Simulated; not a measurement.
**SiGePH₅O: geometry optimisation**

The runs use an electronic-structure code; RHF/def2-SVP.

### Step 1. Starting geometry

SMILES `[O]1P[SiH2][GeH2]1`, 9 atoms, charge 0, spin multiplicity 1.

Atoms are counted from 1 here; the program's logs count them from 0.

Bond lengths: O1–P2 1.701 Å, O1–Ge4 1.854 Å, P2–Si3 2.333 Å, P2–H5 1.463 Å, Si3–Ge4 2.406 Å, Si3–H6 1.507 Å, Si3–H7 1.506 Å, Ge4–H8 1.555 Å, Ge4–H9 1.558 Å. Angles: P2–O1–Ge4 108.6°, O1–P2–Si3 89.8°, O1–P2–H5 101.6°, Si3–P2–H5 89.1°, P2–Si3–Ge4 75.1°, P2–Si3–H6 121.0°, P2–Si3–H7 114.0°, Ge4–Si3–H6 120.3°, Ge4–Si3–H7 114.1°, H6–Si3–H7 109.0°, O1–Ge4–Si3 84.1°, O1–Ge4–H8 108.1°, O1–Ge4–H9 109.2°, Si3–Ge4–H8 123.5°, Si3–Ge4–H9 117.3°, H8–Ge4–H9 110.1°.

Geometry (Å):

```xyz
9
GeH5OPSi
O    -0.95391   -0.90309   -1.12204
P    -0.03476    0.33765   -1.83541
Si    1.16508    0.58127    0.15022
Ge   -0.67483   -0.86495    0.71056
H    -0.81630    1.52332   -1.48300
H     1.30447    1.92735    0.81422
H     2.50556   -0.10411    0.14294
H    -0.49684   -2.32881    1.20297
H    -1.91016   -0.21493    1.40255
```

### Step 2. Relaxation

File input.yaml:

```yaml
crystal:
  periodic: [false, false, false]
  atoms:
    - { symbol: O, position_ang: [-0.95391, -0.903094, -1.122044] }
    - { symbol: P, position_ang: [-0.034759, 0.337655, -1.835411] }
    - { symbol: Si, position_ang: [1.165077, 0.581266, 0.15022] }
    - { symbol: Ge, position_ang: [-0.674834, -0.864947, 0.710561] }
    - { symbol: H, position_ang: [-0.8163, 1.523317, -1.483005] }
    - { symbol: H, position_ang: [1.304469, 1.927354, 0.814222] }
    - { symbol: H, position_ang: [2.505555, -0.10411, 0.142942] }
    - { symbol: H, position_ang: [-0.496838, -2.328809, 1.202969] }
    - { symbol: H, position_ang: [-1.910161, -0.21493, 1.402546] }
basis:
  gaussian: { orbitals: def2-SVP }
hamiltonian:
  xc: hf
output:
  forces: true
relax:
  f_tol: 0.003
  max_steps: 120
```

On the command line:

```console
dft run input.yaml --threads 1 --pin off --max-ram 2560MiB --backend cpu --events-out ev --progress --plain --runs-dir out
```

**Question.** How long does this run take on 1 thread of Arm Neoverse N1, shared host, and how much memory does it need?

About 70 s, with a peak of 0.24 GiB.
